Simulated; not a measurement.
A first try at a rigid scan of one bond length of CH5B2F, SMILES BB(C)F, using the program through its Python package.

Notebook, run cell by cell (the value of a cell's last expression is shown):

```python
import dft as az
import matplotlib.pyplot as plt
import numpy as np
```

```python
BASIS_SET = 'def2-SVP'
FUNCTIONAL = 'HF'
KMESH = (2, 2, 2)

system = (
    az.Crystal.molecule()
    .atom('B', (-0.1483, 1.2166, -0.9184))
    .atom('B', (0.3935, -0.2003, -0.413))
    .atom('C', (-0.1525, -0.8343, 0.9329))
    .atom('F', (1.4636, -0.8771, -1.2069))
    .atom('H', (0.1936, 1.7241, -1.9594))
    .atom('H', (-1.0084, 1.848, -0.2902))
    .atom('H', (-1.1879, -1.0033, 0.8904))
    .atom('H', (0.1401, -0.1317, 1.783))
    .atom('H', (0.3947, -1.7883, 1.1645))
)
```

```python
symbols = [site.symbol for site in system.cartesian_sites]
start = np.array([site.position_ang for site in system.cartesian_sites])
axis = (start[4] - start[0]) / np.linalg.norm(start[4] - start[0])
moving = [4]
lengths, energies = [1.03, 1.11, 1.21, 1.33, 1.51, 1.81, 2.17, 2.66], []
for length in lengths:
    xyz = start.copy()
    xyz[moving] += (length - np.linalg.norm(start[4] - start[0])) * axis
    point = az.Crystal.molecule()
    for symbol, place in zip(symbols, xyz):
        point = point.atom(symbol, place.tolist())
    base = (
        point.calculation()
        .basis(gaussian=BASIS_SET)
        .functional(FUNCTIONAL)
        .kpoints(*KMESH)
        .spin('collinear')
    )
    summary = base.run(threads=1, pin='off').report
    energies.append(summary['free_energy_ev'])
    print(f'r = {length:6.3f} A  E = {energies[-1]:.5f} eV  <S^2> = {abs(summary["mean_field"]["state"]["spin_squared"]):.3f}')
```

    Traceback (most recent call last):
      File "<cell 3>", line 19, in <module>
        summary = base.run(threads=1, pin='off').report
                  ~~~~~~~~^^^^^^^^^^^^^^^^^^^^^^
      ...
    dft.RefusalError: invalid value for `basis.gaussian`: such a run doesn't read kpoints; remove what it names

Why does it end like this?

The fault: a molecule in a Gaussian basis takes no k-points. The correction:

```diff
--- before
+++ after
@@
 FUNCTIONAL = 'HF'
-KMESH = (2, 2, 2)
 
@@
         .functional(FUNCTIONAL)
-        .kpoints(*KMESH)
         .spin('collinear')
```

Run as a notebook:

(earlier cells as before)

In [2]:
```python
BASIS_SET = 'def2-SVP'
FUNCTIONAL = 'HF'

system = (
    az.Crystal.molecule()
    .atom('B', (-0.1483, 1.2166, -0.9184))
    .atom('B', (0.3935, -0.2003, -0.413))
    .atom('C', (-0.1525, -0.8343, 0.9329))
    .atom('F', (1.4636, -0.8771, -1.2069))
    .atom('H', (0.1936, 1.7241, -1.9594))
    .atom('H', (-1.0084, 1.848, -0.2902))
    .atom('H', (-1.1879, -1.0033, 0.8904))
    .atom('H', (0.1401, -0.1317, 1.783))
    .atom('H', (0.3947, -1.7883, 1.1645))
)
```

In [3]:
```python
symbols = [site.symbol for site in system.cartesian_sites]
start = np.array([site.position_ang for site in system.cartesian_sites])
axis = (start[4] - start[0]) / np.linalg.norm(start[4] - start[0])
moving = [4]
lengths, energies = [1.03, 1.11, 1.21, 1.33, 1.51, 1.81, 2.17, 2.66], []
for length in lengths:
    xyz = start.copy()
    xyz[moving] += (length - np.linalg.norm(start[4] - start[0])) * axis
    point = az.Crystal.molecule()
    for symbol, place in zip(symbols, xyz):
        point = point.atom(symbol, place.tolist())
    base = (
        point.calculation()
        .basis(gaussian=BASIS_SET)
        .functional(FUNCTIONAL)
        .spin('collinear')
    )
    summary = base.run(threads=1, pin='off').report
    energies.append(summary['free_energy_ev'])
    print(f'r = {length:6.3f} A  E = {energies[-1]:.5f} eV  <S^2> = {abs(summary["mean_field"]["state"]["spin_squared"]):.3f}')
```
```text
r =  1.030 A  E = -5154.11001 eV  <S^2> = 0.000
r =  1.110 A  E = -5154.47867 eV  <S^2> = 0.000
r =  1.210 A  E = -5154.59739 eV  <S^2> = 0.000
r =  1.330 A  E = -5154.42699 eV  <S^2> = 0.000
r =  1.510 A  E = -5153.84049 eV  <S^2> = 0.000
r =  1.810 A  E = -5152.58044 eV  <S^2> = 0.000
r =  2.170 A  E = -5151.45840 eV  <S^2> = 0.537
r =  2.660 A  E = -5150.99858 eV  <S^2> = 0.875
```

In [4]:
```python
print('energy above the lowest point (eV):', [round(e - min(energies), 3) for e in energies])
plt.figure(figsize=(4.5, 3))
plt.plot(lengths, np.array(energies) - min(energies), 'o-')
plt.xlabel('bond length (A)')
plt.ylabel('E - E(min) (eV)')
plt.tight_layout()
plt.savefig('scan.png', dpi=100)
```
```text
energy above the lowest point (eV): [0.487, 0.119, 0.0, 0.17, 0.757, 2.017, 3.139, 3.599]
```

Notes:
- Total energies depend on the basis set; only differences at equal settings carry meaning.
- The rest of the molecule is held rigid at a force-field or estimated start geometry, and the basis set is modest; single-reference methods fail as a bond breaks.
- The expectation value of S² is noticeably off S(S+1) in at least one run, so that state is spin-contaminated.
- Hartree-Fock leaves correlation out, so bond, atomisation and ionisation energies come out well too low.
- Finished in 20 s on 1 thread of Intel(R) Xeon(R) Platinum 8375C CPU @ 2.90GHz (Ice Lake), with other jobs on the host, peak memory 0.26 GiB.

(Lines on the test bed's own set-up are left out of the output.)
